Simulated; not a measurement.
# Er3RuC: from a guess to a relaxed structure, part 2 of 4

The task: take a trial cell of Er3RuC to zero force and stress.

DFT PBE, scalar-relativistic, plane waves, PAW; 4f electrons in the core of a trivalent norm-conserving potential.

## 3. Rough relaxation on the coarse mesh

Contents of input.yaml:

```yaml
crystal:
  lattice:
    - [4.67205048, 0.0, 0.0]
    - [0.0, 4.67205048, 0.0]
    - [0.0, 0.0, 4.74784763]
  atoms:
    - { symbol: Er, position: [0.0, 0.5, 0.5] }
    - { symbol: Er, position: [0.5, 0.0, 0.5] }
    - { symbol: Er, position: [0.5, 0.5, 0.0] }
    - { symbol: Ru, position: [0.0, 0.0, 0.5] }
    - { symbol: C, position: [0.5, 0.5, 0.5] }
basis:
  ecutwfc: 770
kpoints:
  mp_grid: { grid: [4, 4, 4] }
hamiltonian:
  xc: pbe
  pseudopotentials:
    kind: paw
    paw: { Er: "pseudopotentials/pbe/nc/lanthanide_3plus/Er.nc.paw" }
scf:
  occupations: { method: gaussian, width: 0.1 }
  lower_state_search: "off"
output:
  forces: true
  stress: true
  eigenvalues: true
relax:
  adjacent_minimum: "off"
  f_tol: 0.04
  max_steps: 70
  cell: { stress_tol: 0.4 }
```

Launch:

```console
dft run input.yaml --threads 1 --pin off --max-ram 2560MiB --backend cpu --events-out ev --progress --plain --runs-dir out
```

Output:

```text
Warning: RAYON_NUM_THREADS=1 ignored (pool sized by the plan → 1); use --threads N
Er: read from a norm-conserving record beside PAW files; such a site has no one-centre terms, and under a hybrid no exact exchange with its core (scaled_semilocal), whatever hamiltonian.pseudopotentials.frozen_core_exchange says
Engine: dft, x86_64-unknown-linux-gnu
Pseudopotentials: kind: paw
Pseudopotential: Er, nc, valence charge 11, recommended cutoff 761.918815 eV (normal), <dir>
Pseudopotential: Ru, paw, valence charge 16, recommended cutoff 420 eV (normal), Ru.paw
Pseudopotential: C, paw, valence charge 4, recommended cutoff 420 eV (normal), C.paw
Functional definition: PBE
  parameter kappa = 0.804
  parameter beta = 0.06672455060314922
  exchange = pbe_x(kappa = kappa, mu = beta*pi^2/3)
  correlation = pbe_c(beta = beta)
Crystal: 5 atoms, lattice volume = 103.636 Å³
Basis set: ecut = 770 eV, 4985 PW (Γ), exchange–correlation on 90×90×90 points (8 copies of the dense FFT grid, shifted against one another)
Bands: 32, of which v1, the nominal top of the filled ones, is band 27 counted from 1 (26 counted from 0)
Symmetry: 16 space group operations
Space group: P4/mmm (ITA 123), of the structure as read, at distance tolerance 4.7e-5 Å
k-points: 18 of 64
Non-local potential: Er, projectors of the file, l = 0: 2, l = 1: 2, l = 2: 2, l = 3: 1
Non-local potential: Ru, projectors of the file, l = 0: 3, l = 1: 2, l = 2: 2, l = 3: 1
Non-local potential: C, projectors of the file, l = 0: 2, l = 1: 2, l = 2: 1
PAW form: soft (Blöchl's): semilocal exchange-correlation on the pseudo side does not see the compensation charge
PAW one-centre angular grid: Ru, 590 points (default); XC on 64 Gauss nodes
PAW one-centre angular grid: C, 110 points (default); XC on 64 Gauss nodes
Initial density: superposition of atomic densities (chi_scale 0.1, normalization cell, long waves kept (reshape's long-wave potential 0.00 eV rms))
Initial wavefunctions: pseudopotential atomic-orbital guess
Functional: x = pbe(κ = 0.804, μ = 0.2195149727645171), c = pbe(β = 0.06672455060314922)
SCF iter   1: F=—  HF=-9817.105128 eV  |F-HF|=—  |Δ(HF+E_count)|=         —  Δρ=1.38e-1  dr2=3.97e1  ethr=3.10e-3  ⟨swp⟩=5.9  Hψ=2160  notcnv=0
preconditioner: auto → Kerker (q_TF=auto, 2.440 Å⁻¹)  [metal: Δε(μ)=0.004 eV  Ē_g=5.178 eV  σ=0.100 eV  W_gap=0.02  n_scr=26 (ndim 8)  ℏωp=16.7 eV  f_vac=0.000  D(μ)=7.72/eV (n_scr^D=80)]
SCF iter   2: F=—  HF=-9812.494860 eV  |F-HF|=—  |Δ(HF+E_count)|=    4.61e0  Δρ=5.08e-2  dr2=6.68e0  ethr=3.10e-3  ⟨swp⟩=3.1  Hψ=1294  notcnv=0  defer=12
SCF iter   3: F=—  HF=-9811.415542 eV  |F-HF|=—  |Δ(HF+E_count)|=    1.08e0  Δρ=1.55e-2  dr2=4.74e-1  ethr=3.10e-3  ⟨swp⟩=3.0  Hψ=1057  notcnv=0  defer=11
SCF iter   4: F=—  HF=-9811.283880 eV  |F-HF|=—  |Δ(HF+E_count)|=   1.32e-1  Δρ=5.45e-3  dr2=9.87e-2  ethr=8.94e-4  ⟨swp⟩=3.1  Hψ=1047  notcnv=0  defer=14
SCF iter   5: F=—  HF=-9811.262052 eV  |F-HF|=—  |Δ(HF+E_count)|=   2.18e-2  Δρ=2.74e-3  dr2=8.13e-3  ethr=1.86e-4  ⟨swp⟩=2.0  Hψ=717  notcnv=0  defer=14
SCF iter   6: F=—  HF=-9811.261623 eV  |F-HF|=—  |Δ(HF+E_count)|=   4.30e-4  Δρ=1.40e-3  dr2=4.79e-3  ethr=1.53e-5  ⟨swp⟩=2.1  Hψ=805  notcnv=0  defer=14
SCF iter   7: F=—  HF=-9811.260839 eV  |F-HF|=—  |Δ(HF+E_count)|=   7.84e-4  Δρ=4.57e-4  dr2=3.09e-4  ethr=9.03e-6  ⟨swp⟩=1.9  Hψ=635  notcnv=0  defer=14
SCF iter   8: F=—  HF=-9811.260813 eV  |F-HF|=—  |Δ(HF+E_count)|=   2.57e-5  Δρ=1.09e-4  dr2=2.06e-5  ethr=5.83e-7  ⟨swp⟩=2.0  Hψ=690  notcnv=0  defer=14
SCF iter   9: F=—  HF=-9811.260727 eV  |F-HF|=—  |Δ(HF+E_count)|=   8.63e-5  Δρ=3.54e-5  dr2=2.11e-6  ethr=3.88e-8  ⟨swp⟩=2.0  Hψ=683  notcnv=0  defer=14
SCF iter  10: F=-9811.260727 eV  HF=-9811.260727 eV  |F-HF|=1.19e-8  |Δ(HF+E_count)|=   1.59e-7  Δρ=8.99e-6  dr2=8.87e-8  ethr=1.89e-10  ⟨swp⟩=10.5  Hψ=3255  notcnv=0
SCF 1 converged in 10 iterations: F = -9811.260727 eV  dr2 = 8.87e-8
relax step   1: F+E_penalty+E_count = -9811.26072714 eV  Δ(F+E_penalty+E_count) = +0.000e0 eV  max|allowed force component| = 2.193e-29 eV/Å  Δτ_max = 0.0000 Å  P = +20.974 GPa  Ω = 103.636 Å³  (10 SCF iters, dr2 threshold 1.00e-7 eV, accepted)
Crystal: 5 atoms, lattice volume = 115.503 Å³
Basis set: ecut = 770 eV, 5589 PW (Γ), exchange–correlation on 90×90×90 points (8 copies of the dense FFT grid, shifted against one another)
Initial density: handed on by an earlier stage of this run
Initial wavefunctions: those handed on with the density
iter 1 solved again at ethr=2.33e-3 eV; its pass at ethr=3.10e-3 eV (dr2=1.23e0 eV) is discarded
SCF iter   1: F=—  HF=-9812.641869 eV  |F-HF|=—  |Δ(HF+E_count)|=         —  Δρ=2.12e-2  dr2=1.24e0  ethr=2.33e-3  ⟨swp⟩=1.0  Hψ=3612  notcnv=0
preconditioner: auto → Kerker (q_TF=auto, 2.396 Å⁻¹)  [metal: Δε(μ)=0.024 eV  Ē_g=4.093 eV  σ=0.100 eV  W_gap=0.13  n_scr=26 (ndim 8)  ℏωp=15.8 eV  f_vac=0.000  D(μ)=5.12/eV (n_scr^D=32)]
SCF iter   2: F=—  HF=-9812.528500 eV  |F-HF|=—  |Δ(HF+E_count)|=   1.13e-1  Δρ=8.08e-3  dr2=2.05e-1  ethr=2.33e-3  ⟨swp⟩=1.4  Hψ=588  notcnv=0
SCF iter   3: F=—  HF=-9812.500070 eV  |F-HF|=—  |Δ(HF+E_count)|=   2.84e-2  Δρ=2.33e-3  dr2=2.40e-2  ethr=3.86e-4  ⟨swp⟩=2.1  Hψ=743  notcnv=0  defer=3
SCF iter   4: F=—  HF=-9812.494940 eV  |F-HF|=—  |Δ(HF+E_count)|=   5.13e-3  Δρ=1.10e-3  dr2=2.12e-3  ethr=4.53e-5  ⟨swp⟩=2.0  Hψ=797  notcnv=0  defer=3
SCF iter   5: F=—  HF=-9812.494520 eV  |F-HF|=—  |Δ(HF+E_count)|=   4.21e-4  Δρ=4.79e-4  dr2=5.12e-4  ethr=4.00e-6  ⟨swp⟩=2.0  Hψ=808  notcnv=0  defer=3
SCF iter   6: F=—  HF=-9812.494465 eV  |F-HF|=—  |Δ(HF+E_count)|=   5.43e-5  Δρ=1.17e-4  dr2=2.49e-5  ethr=9.67e-7  ⟨swp⟩=2.0  Hψ=655  notcnv=0  defer=3
SCF iter   7: F=—  HF=-9812.494376 eV  |F-HF|=—  |Δ(HF+E_count)|=   8.96e-5  Δρ=5.06e-5  dr2=5.25e-6  ethr=4.70e-8  ⟨swp⟩=2.0  Hψ=949  notcnv=0  defer=3
SCF iter   8: F=—  HF=-9812.494376 eV  |F-HF|=—  |Δ(HF+E_count)|=   1.43e-8  Δρ=1.55e-5  dr2=6.17e-7  ethr=9.90e-9  ⟨swp⟩=2.0  Hψ=746  notcnv=0  defer=3
SCF iter   9: F=-9812.494376 eV  HF=-9812.494376 eV  |F-HF|=1.66e-8  |Δ(HF+E_count)|=   2.98e-8  Δρ=4.18e-6  dr2=3.64e-8  ethr=9.43e-10  ⟨swp⟩=9.5  Hψ=2636  notcnv=0
SCF 2 converged in 9 iterations: F = -9812.494376 eV  dr2 = 3.64e-8
relax step   2: F+E_penalty+E_count = -9812.49437589 eV  Δ(F+E_penalty+E_count) = -1.234e0 eV  max|allowed force component| = 7.384e-29 eV/Å  Δτ_max = 0.0000 Å  P = +6.728 GPa  Ω = 115.503 Å³  energy of the carried Pulay correction = -6.564e-4 eV  (9 SCF iters, dr2 threshold 5.00e-7 eV, accepted)
Crystal: 5 atoms, lattice volume = 120.994 Å³
Basis set: ecut = 770 eV, 5905 PW (Γ), exchange–correlation on 90×90×90 points (8 copies of the dense FFT grid, shifted against one another)
iter 1 solved again at ethr=2.91e-4 eV; its pass at ethr=3.10e-3 eV (dr2=1.54e-1 eV) is discarded
SCF iter   1: F=—  HF=-9812.794824 eV  |F-HF|=—  |Δ(HF+E_count)|=         —  Δρ=8.21e-3  dr2=1.56e-1  ethr=2.91e-4  ⟨swp⟩=1.2  Hψ=3347  notcnv=0
preconditioner: auto → Kerker (q_TF=auto, 2.378 Å⁻¹)  [metal: Δε(μ)=0.020 eV  Ē_g=3.935 eV  σ=0.100 eV  W_gap=0.11  n_scr=26 (ndim 8)  ℏωp=15.5 eV  f_vac=0.000  D(μ)=5.53/eV (n_scr^D=48)]
SCF iter   2: F=—  HF=-9812.778680 eV  |F-HF|=—  |Δ(HF+E_count)|=   1.61e-2  Δρ=3.47e-3  dr2=3.06e-2  ethr=2.91e-4  ⟨swp⟩=1.7  Hψ=590  notcnv=0
SCF iter   3: F=—  HF=-9812.774078 eV  |F-HF|=—  |Δ(HF+E_count)|=   4.60e-3  Δρ=7.00e-4  dr2=1.67e-3  ethr=5.78e-5  ⟨swp⟩=2.0  Hψ=716  notcnv=0
SCF iter   4: F=—  HF=-9812.773770 eV  |F-HF|=—  |Δ(HF+E_count)|=   3.08e-4  Δρ=2.61e-4  dr2=1.95e-4  ethr=3.15e-6  ⟨swp⟩=2.0  Hψ=978  notcnv=0
SCF iter   5: F=—  HF=-9812.773646 eV  |F-HF|=—  |Δ(HF+E_count)|=   1.24e-4  Δρ=7.21e-5  dr2=1.46e-5  ethr=3.68e-7  ⟨swp⟩=2.0  Hψ=795  notcnv=0
SCF iter   6: F=—  HF=-9812.773644 eV  |F-HF|=—  |Δ(HF+E_count)|=   1.67e-6  Δρ=2.78e-5  dr2=1.72e-6  ethr=2.75e-8  ⟨swp⟩=2.0  Hψ=700  notcnv=0
SCF iter   7: F=-9812.773644 eV  HF=-9812.773645 eV  |F-HF|=1.20e-7  |Δ(HF+E_count)|=   5.99e-8  Δρ=1.09e-5  dr2=2.45e-7  ethr=9.43e-10  ⟨swp⟩=7.7  Hψ=2763  notcnv=0
SCF 3 converged in 7 iterations: F = -9812.773644 eV  dr2 = 2.45e-7
relax step   3: F+E_penalty+E_count = -9812.77364442 eV  Δ(F+E_penalty+E_count) = -2.793e-1 eV  max|allowed force component| = 3.755e-29 eV/Å  Δτ_max = 0.0000 Å  P = +2.186 GPa  Ω = 120.994 Å³  energy of the carried Pulay correction = -9.525e-4 eV  (7 SCF iters, dr2 threshold 5.00e-7 eV, accepted)
Crystal: 5 atoms, lattice volume = 124.707 Å³
Basis set: ecut = 770 eV, 6073 PW (Γ), exchange–correlation on 90×90×90 points (8 copies of the dense FFT grid, shifted against one another)
iter 1 solved again at ethr=1.14e-4 eV; its pass at ethr=3.10e-3 eV (dr2=6.02e-2 eV) is discarded
SCF iter   1: F=—  HF=-9812.830575 eV  |F-HF|=—  |Δ(HF+E_count)|=         —  Δρ=4.84e-3  dr2=6.08e-2  ethr=1.14e-4  ⟨swp⟩=1.6  Hψ=3177  notcnv=0
preconditioner: auto → Kerker (q_TF=auto, 2.366 Å⁻¹)  [metal: Δε(μ)=0.075 eV  Ē_g=3.807 eV  σ=0.100 eV  W_gap=0.40  n_scr=26 (ndim 8)  ℏωp=15.2 eV  f_vac=0.000  D(μ)=5.22/eV (n_scr^D=40)]
SCF iter   2: F=—  HF=-9812.824045 eV  |F-HF|=—  |Δ(HF+E_count)|=   6.53e-3  Δρ=2.27e-3  dr2=1.41e-2  ethr=1.14e-4  ⟨swp⟩=1.7  Hψ=594  notcnv=0
SCF iter   3: F=—  HF=-9812.821846 eV  |F-HF|=—  |Δ(HF+E_count)|=   2.20e-3  Δρ=4.78e-4  dr2=7.18e-4  ethr=2.65e-5  ⟨swp⟩=2.0  Hψ=704  notcnv=0
SCF iter   4: F=—  HF=-9812.821738 eV  |F-HF|=—  |Δ(HF+E_count)|=   1.08e-4  Δρ=1.55e-4  dr2=7.17e-5  ethr=1.35e-6  ⟨swp⟩=2.1  Hψ=980  notcnv=0
SCF iter   5: F=—  HF=-9812.821662 eV  |F-HF|=—  |Δ(HF+E_count)|=   7.56e-5  Δρ=5.24e-5  dr2=8.16e-6  ethr=1.35e-7  ⟨swp⟩=2.1  Hψ=791  notcnv=0
SCF iter   6: F=—  HF=-9812.821661 eV  |F-HF|=—  |Δ(HF+E_count)|=   8.17e-7  Δρ=2.00e-5  dr2=8.55e-7  ethr=1.54e-8  ⟨swp⟩=2.0  Hψ=675  notcnv=0
SCF iter   7: F=-9812.821661 eV  HF=-9812.821661 eV  |F-HF|=7.47e-8  |Δ(HF+E_count)|=   2.98e-8  Δρ=9.84e-6  dr2=1.91e-7  ethr=9.43e-10  ⟨swp⟩=6.9  Hψ=2573  notcnv=0
SCF 4 converged in 7 iterations: F = -9812.821661 eV  dr2 = 1.91e-7
relax step   4: F+E_penalty+E_count = -9812.82166117 eV  Δ(F+E_penalty+E_count) = -4.802e-2 eV  max|allowed force component| = 1.688e-29 eV/Å  Δτ_max = 0.0000 Å  P = -0.379 GPa  Ω = 124.707 Å³  energy of the carried Pulay correction = -1.150e-3 eV  (7 SCF iters, dr2 threshold 5.00e-7 eV, accepted)
Crystal: 5 atoms, lattice volume = 123.760 Å³
Basis set: ecut = 770 eV, 6025 PW (Γ), exchange–correlation on 90×90×90 points (8 copies of the dense FFT grid, shifted against one another)
iter 1 solved again at ethr=1.55e-5 eV; its pass at ethr=3.10e-3 eV (dr2=8.24e-3 eV) is discarded
SCF iter   1: F=—  HF=-9812.823228 eV  |F-HF|=—  |Δ(HF+E_count)|=         —  Δρ=1.61e-3  dr2=8.26e-3  ethr=1.55e-5  ⟨swp⟩=2.0  Hψ=2733  notcnv=0
preconditioner: auto → Kerker (q_TF=auto, 2.369 Å⁻¹)  [metal: Δε(μ)=0.069 eV  Ē_g=3.849 eV  σ=0.100 eV  W_gap=0.37  n_scr=26 (ndim 8)  ℏωp=15.3 eV  f_vac=0.000  D(μ)=5.12/eV (n_scr^D=40)]
SCF iter   2: F=—  HF=-9812.822623 eV  |F-HF|=—  |Δ(HF+E_count)|=   6.05e-4  Δρ=5.47e-4  dr2=1.21e-3  ethr=1.55e-5  ⟨swp⟩=1.2  Hψ=580  notcnv=0
SCF iter   3: F=—  HF=-9812.822455 eV  |F-HF|=—  |Δ(HF+E_count)|=   1.69e-4  Δρ=1.63e-4  dr2=9.29e-5  ethr=2.28e-6  ⟨swp⟩=1.4  Hψ=586  notcnv=0
SCF iter   4: F=—  HF=-9812.822364 eV  |F-HF|=—  |Δ(HF+E_count)|=   9.03e-5  Δρ=8.63e-5  dr2=1.59e-5  ethr=1.75e-7  ⟨swp⟩=2.0  Hψ=738  notcnv=0
SCF iter   5: F=—  HF=-9812.822362 eV  |F-HF|=—  |Δ(HF+E_count)|=   2.31e-6  Δρ=2.30e-5  dr2=1.76e-6  ethr=3.00e-8  ⟨swp⟩=2.0  Hψ=803  notcnv=0
SCF iter   6: F=-9812.822362 eV  HF=-9812.822362 eV  |F-HF|=4.13e-8  |Δ(HF+E_count)|=   3.54e-7  Δρ=7.07e-6  dr2=1.16e-7  ethr=9.43e-10  ⟨swp⟩=7.2  Hψ=2732  notcnv=0
SCF 5 converged in 6 iterations: F = -9812.822362 eV  dr2 = 1.16e-7
relax step   5: F+E_penalty+E_count = -9812.82236164 eV  Δ(F+E_penalty+E_count) = -7.005e-4 eV  max|allowed force component| = 1.231e-29 eV/Å  Δτ_max = 0.0000 Å  P = +0.150 GPa  Ω = 123.760 Å³  energy of the carried Pulay correction = -1.105e-3 eV  (6 SCF iters, dr2 threshold 5.00e-7 eV, accepted)
Basis set: ecut = 770 eV, 6025 PW (Γ), exchange–correlation on 96×96×90 points (8 copies of the dense FFT grid, shifted against one another)
Initial wavefunctions: pseudopotential atomic-orbital guess (no wavefunctions were taken with the density)
iter 1 solved again at ethr=2.68e-7 eV; its pass at ethr=3.10e-3 eV (dr2=1.42e-4 eV) is discarded
SCF iter   1: F=—  HF=-9812.833737 eV  |F-HF|=—  |Δ(HF+E_count)|=         —  Δρ=4.67e-4  dr2=1.54e-5  ethr=2.68e-7  ⟨swp⟩=3.8  Hψ=4038  notcnv=0
preconditioner: auto → Resta (q_TF=auto, 2.369 Å⁻¹)  ε∞=16.8  [insulator: Δε(μ)=0.101 eV  Ē_g=3.847 eV  σ=0.100 eV  W_gap=0.52  n_scr=26 (ndim 8)  ℏωp=15.3 eV  f_vac=0.000  D(μ)=5.09/eV (n_scr^D=32)  ε∞_Penn≈16.8]
SCF iter   2: F=—  HF=-9812.833959 eV  |F-HF|=—  |Δ(HF+E_count)|=   2.22e-4  Δρ=2.42e-4  dr2=4.14e-6  ethr=2.90e-8  ⟨swp⟩=1.9  Hψ=862  notcnv=0
SCF iter   3: F=—  HF=-9812.834151 eV  |F-HF|=—  |Δ(HF+E_count)|=   1.91e-4  Δρ=4.82e-6  dr2=2.29e-8  ethr=7.81e-9  ⟨swp⟩=2.0  Hψ=925  notcnv=0
SCF iter   4: F=—  HF=-9812.834151 eV  |F-HF|=—  |Δ(HF+E_count)|=   1.37e-8  Δρ=1.53e-6  dr2=5.06e-9  ethr=4.31e-11  ⟨swp⟩=2.0  Hψ=1039  notcnv=0
iter 5 did not close the SCF: its close was put off for the readings that it lacked (scf_convergence_deferred on its scf_iter line)
SCF iter   5: F=-9812.834151 eV  HF=-9812.834151 eV  |F-HF|=1.80e-10  |Δ(HF+E_count)|=  4.73e-11  Δρ=5.82e-7  dr2=7.81e-10  ethr=9.56e-12  ⟨swp⟩=2.1  Hψ=719  notcnv=0
SCF iter   6: F=-9812.834151 eV  HF=-9812.834151 eV  |F-HF|=4.55e-11  |Δ(HF+E_count)|=  1.64e-11  Δρ=1.88e-7  dr2=8.73e-11  ethr=1.47e-12  ⟨swp⟩=4.0  Hψ=2073  notcnv=0
SCF 6 converged in 6 iterations: F = -9812.834151 eV  dr2 = 8.73e-11
relax step   6: F+E_penalty+E_count = -9812.83415057 eV  Δ(F+E_penalty+E_count) = -1.179e-2 eV  max|allowed force component| = 8.362e-30 eV/Å  Δτ_max = 0.0000 Å  P = +0.334 GPa  Ω = 123.760 Å³  stress off target by 3.43e-1 GPa  SCF on the basis re-selected at this cell (its energy is not comparable with the rows above)  (6 SCF iters)
basis re-selected at this cell: Δ(F+E_penalty+E_count) = -1.179e-2 eV, ΔP = +0.184 GPa vs the last step (what re-selecting the basis moved, of the pressure what is left beyond the Pulay correction that the steps carried, after the strain that the cell walked since its last selection, with what the two solves' SCF thresholds leave and, on support functions, any second-order correction that the steps lacked; it is no measure of the basis error at this ecutwfc). The dense FFT grid was sized anew with the basis: this SCF ran on 48×48×45 points, the steps before it on 45×45×45, so part of this shift can come from that change (see relax.cell in the input reference). This SCF's stress stands 3.43e-1 GPa from its target on what of the cell is left free (relax.cell.stress_tol is 4.00e-1 GPa) and its largest allowed force component is 8.36e-30 eV/Å (relax.f_tol is 4.00e-2 eV/Å): within both
SCF converged after 6 iterations
Free energy (F): -9812.834151 eV
Harris-Foulkes:  -9812.834151 eV  (|F-HF|=4.55e-11)
Internal energy: -9812.808712 eV  (E = F + TS)
E sigma→0 (E₀):  -9812.821431 eV
Entropy (-TS):   -0.025439 eV (-5.088 meV/atom)
Fermi energy:    9.935223 eV
--- Per-component energies (eV) ---
  E_band       = -657.570946
  E_kinetic    = 1521.973583
  E_local      = -4592.471277  (includes V_loc(G=0)·N_el)
  E_nonlocal   = 358.131525
  E_hartree    = 1603.969357
  E_xc         = -1179.090080
  E_vxc        = -921.132801  (∫ρ·V_xc dr)
  E_paw        = -3562.147204  (= ΣΔE_a)
  E_vpaw       = -232.010450  (= ΣTr[D̂ρ^β])
  E_aug_tail   = 0.000048  (compensation charges beyond the density's cutoff)
  E_ewald      = -3963.174665
  E_smearing   = -0.025439  (= −TS)
  E_closure    = 0.000000  (closes the sum)
  Σ components = -9812.834151   (vs F -9812.834151, Δ=0.00e0)
--- Forces (eV/Å), atoms counted from 1 ---
  atom   1  Er     0.00000000     0.00000000     0.00000000
  atom   2  Er    -0.00000000     0.00000000     0.00000000
  atom   3  Er     0.00000000    -0.00000000     0.00000000
  atom   4  Ru     0.00000000     0.00000000     0.00000000
  atom   5  C      0.00000000     0.00000000     0.00000000
  max |Σ_I F_I| component: 5.52e-30 eV/Å
--- Stress (GPa, compression-positive) ---
        0.342576       0.000000       0.000000
        0.000000       0.342576       0.000000
        0.000000       0.000000       0.317542
  P = ⅓ Tr σ = 0.3342 GPa (3.342 kbar)
--- Band table (eV; the first three rows and the last of 18) ---
  k-point 0: bands = ["-61.4123", "-40.9830", "-40.2714", "-40.2559", "-31.6181", "-31.6181", "-31.4278", "-15.0030", "-15.0030", "-14.7268", "-14.2498", "-14.2066", "-14.2066", "-14.2018", "-13.9908", "-13.9908", "-0.0142", "6.1311", "6.9405", "7.2674", "7.7819", "8.0779", "8.0779", "9.2797", "9.2848", "9.2848", "9.9916", "10.7285", "10.7285", "10.7826", "12.2930", "13.8705"]
  k-point 1: bands = ["-61.4123", "-40.9826", "-40.2717", "-40.2558", "-31.6181", "-31.6181", "-31.4280", "-14.9857", "-14.9857", "-14.7046", "-14.2568", "-14.2539", "-14.2156", "-14.2156", "-14.0006", "-14.0006", "0.4237", "6.5243", "6.9919", "7.2774", "7.6549", "7.9667", "7.9667", "8.6568", "8.7870", "8.7870", "9.8668", "10.6924", "11.4337", "11.4337", "12.3163", "13.2642"]
  k-point 2: bands = ["-61.4122", "-40.9821", "-40.2721", "-40.2557", "-31.6181", "-31.6181", "-31.4283", "-14.9677", "-14.9677", "-14.6758", "-14.3122", "-14.2638", "-14.2259", "-14.2259", "-14.0098", "-14.0098", "0.9718", "6.7308", "7.0311", "7.0452", "7.2857", "7.8732", "7.8732", "8.4600", "8.4600", "8.6974", "9.6731", "10.8215", "11.9701", "11.9701", "12.3470", "13.4242"]
  k-point 17: bands = ["-61.4118", "-40.9821", "-40.2725", "-40.2725", "-31.5864", "-31.5864", "-31.4282", "-15.0140", "-15.0140", "-14.8488", "-14.4134", "-14.2423", "-14.2423", "-14.2020", "-14.0596", "-13.9242", "2.0123", "6.3386", "6.3386", "6.3457", "8.6838", "8.6838", "8.6936", "8.7410", "9.5325", "9.6971", "10.6493", "10.8892", "11.3424", "11.3424", "11.4566", "12.1423"]
--- Relaxed structure (5 steps of the walk, 5 accepted, 1 SCFs on fresh bases) ---
  F+E_penalty+E_count = -9812.83415057 eV   max|allowed force component| = 8.362e-30 eV/Å   (the final SCF, on the basis selected at the relaxed cell)
  cell:  # Å, volume = 123.7600 Å³
    - [5.137935194247086, -6.704691214979469e-34, 0.0]
    - [-6.704691214979469e-34, 5.137935194247086, 0.0]
    - [0.0, 0.0, 4.688168318015823]
  atoms:
    - { symbol: Er, position: [-4.911258948565782e-35, 0.5, 0.49999999999999994] }
    - { symbol: Er, position: [0.5, -7.761399387569542e-36, 0.49999999999999994] }
    - { symbol: Er, position: [0.5, 0.5, 0.0] }
    - { symbol: Ru, position: [4.879053971853875e-35, -3.220497671190665e-38, 0.49999999999999994] }
    - { symbol: C, position: [0.5, 0.5, 0.49999999999999994] }
```

It took 29 s on 1 thread of Intel Xeon 6975P-C (Granite Rapids), shared host; peak memory 0.56 GiB.

The steps of the relaxation:

```csv
step,E - E(step 1) (eV/cell),largest force component (eV/Å),pressure (GPa),volume (Å³)
1,0.0000,0.0000,20.97,103.64
2,-1.2336,0.0000,6.73,115.50
3,-1.5129,0.0000,2.19,120.99
4,-1.5609,0.0000,-0.38,124.71
5,-1.5616,0.0000,0.15,123.76
6,-1.5734,0.0000,0.33,123.76
```

Step 1 is the start. Step 6 repeats the geometry before it on a plane-wave basis chosen anew for that cell, so its energy need not be comparable with the rows above.

|  | before | after | change |
| --- | --- | --- | --- |
| a (Å) | 4.672 | 5.138 | +10.0 % |
| b (Å) | 4.672 | 5.138 | +10.0 % |
| c (Å) | 4.748 | 4.688 | -1.3 % |
| volume (Å³/atom) | 20.73 | 24.75 | +19.4 % |
| shortest distance (Å) | 2.336 | 2.344 | +0.3 % |
| space group (0.01 Å) | P4/mmm | P4/mmm | same |

The run keeps the 16 symmetry operations of the start, so it could not have lowered the symmetry.

(Continued in part 3 of 4.)
